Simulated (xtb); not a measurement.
# doublet CH4F2O2Si+: GFN1-xTB (etemp 5000 K)

We compute energy and one-electron properties of doublet CH4F2O2Si+. 

The calculation is run with xtb 6.7.1.

5 further runs of the same task are left out: 1 that didn't finish, 4 set aside as unsound or not needed.

## 1. Starting point

CH4F2O2Si+: 10 atoms, total charge +1, spin state doublet. As SMILES of the parent species, `OC(F)O[SiH2]F`. The shape was relaxed beforehand at GFN2-xTB. This is one conformer, not always the lowest.

Bond lengths: O1–C2 1.344 Å, C2–F3 1.392 Å, C2–O4 1.355 Å, O4–Si5 1.628 Å, Si5–F6 1.606 Å, O1–H7 0.968 Å, C2–H8 1.098 Å, Si5–H9 1.448 Å, Si5–H10 1.443 Å. Some angles: O1–C2–F3 109.4°, O1–C2–O4 112.2°, F3–C2–O4 107.8°, C2–O4–Si5 130.4°, O4–Si5–F6 107.6°, O1–C2–H8 108.4°, F3–C2–H8 105.7°, O4–C2–H8 113.0°, C2–O1–H7 109.7°, O4–Si5–H9 113.3°.

## 2. Energy and one-electron properties at GFN1-xTB (etemp 5000 K)

geo.gen

```
10 C
 O C F Si H
   1  1      0.07081000     -1.94924000     -1.16929000
   2  2     -0.17257000     -1.09382000     -0.16144000
   3  3      0.58898000     -1.45611000      0.94599000
   4  1      0.14633000      0.18248000     -0.48515000
   5  4      0.04352000      1.54964000      0.39250000
   6  3     -1.50069000      1.76543000      0.77726000
   7  5      0.97334000     -1.82121000     -1.49510000
   8  5     -1.22046000     -1.21033000      0.14648000
   9  5      0.73275000      1.46708000      1.66363000
  10  5      0.42097000      2.51488000     -0.61187000
```

Command:

```
$ xtb geo.gen --chrg 1 --uhf 1 --gfn 1 --fod > geo.out 2> xtb.err
```

Output:

```text
* xtb version 6.7.1
[...]
          :  # basis functions                  38          :
[...]
          :  # electrons                        37          :
[...]
          :  Hamiltonian                  GFN1-xTB          :
[...]
          :  net charge                          1          :
          :  unpaired electrons                  1          :
[...]
   *** convergence criteria satisfied after 12 iterations ***
[...]
         ::                     SUMMARY                     ::
         :::::::::::::::::::::::::::::::::::::::::::::::::::::
         :: total energy             -25.435494372013 Eh    ::
         :: gradient norm              0.053493922550 Eh/a0 ::
         :: HOMO-LUMO gap              7.615872391539 eV    ::
         ::.................................................::
         :: SCC energy               -25.545336419779 Eh    ::
         :: -> electrostatic           0.180549275299 Eh    ::
         :: repulsion energy           0.112593741336 Eh    ::
         :: dispersion energy         -0.002751693570 Eh    ::
         :: halogen bond corr.         0.000000000000 Eh    ::
         :: add. restraining           0.000000000000 Eh    ::
         :: total charge               1.000000000000 e     ::
         :::::::::::::::::::::::::::::::::::::::::::::::::::::
[...]
        19        1.4196           -0.6818997             -18.5554 (HOMO)
        20        0.0002           -0.4020215             -10.9396 (LUMO)
[...]
     #   Z sym  total        # sym  WBO       # sym  WBO       # sym  WBO
 ---------------------------------------------------------------------------
     1   8 O    1.950 --     2 C    1.055     7 H    0.806
     2   6 C    3.729 --     1 O    1.055     4 O    0.944     8 H    0.857
                             3 F    0.844
     3   9 F    0.970 --     2 C    0.844
     4   8 O    2.327 --     5 Si   1.270     2 C    0.944
     5  14 Si   4.101 --     6 F    1.310     4 O    1.270     9 H    0.734
                            10 H    0.720
     6   9 F    1.359 --     5 Si   1.310
     7   1 H    0.826 --     1 O    0.806
     8   1 H    0.903 --     2 C    0.857
     9   1 H    0.791 --     5 Si   0.734
    10   1 H    0.779 --     5 Si   0.720
 ---------------------------------------------------------------------------
[...]
          | TOTAL ENERGY              -25.435494372013 Eh   |
          | GRADIENT NORM               0.053493922550 Eh/α |
          | HOMO-LUMO GAP               7.615872391539 eV   |
           -------------------------------------------------
[...]
```

Standard error:

```text
normal termination of xtb
```

It also wrote fod:

```text
0.08587287
    0.03904423
    0.11509691
    0.05758163
    0.18953049
    0.05170812
    0.00639626
    0.05529479
    0.11690780
    0.12240515
```

Run time: 0.1 s. Hardware: 1 thread of Intel Xeon Platinum 8259CL at 2.50GHz (Skylake/Cascade Lake), shared host.

Atomic charges (e):

| atom | Mulliken | CM5 |
| --- | --- | --- |
| O1 | -0.461 | -0.665 |
| C2 | +0.641 | +0.660 |
| F3 | -0.207 | -0.227 |
| O4 | -0.361 | -0.414 |
| Si5 | +0.668 | +0.465 |
| F6 | -0.153 | -0.133 |
| H7 | +0.417 | +0.594 |
| H8 | +0.152 | +0.230 |
| H9 | +0.147 | +0.239 |
| H10 | +0.156 | +0.251 |

## 3. Outcome

Level: GFN1-xTB (etemp 5000 K).

| quantity | value |
| --- | --- |
| total energy | -25.43549 Eh |
| HOMO energy (partly filled) | -18.56 eV |
| LUMO energy | -10.94 eV |
| dispersion energy | -7.22 kJ/mol |
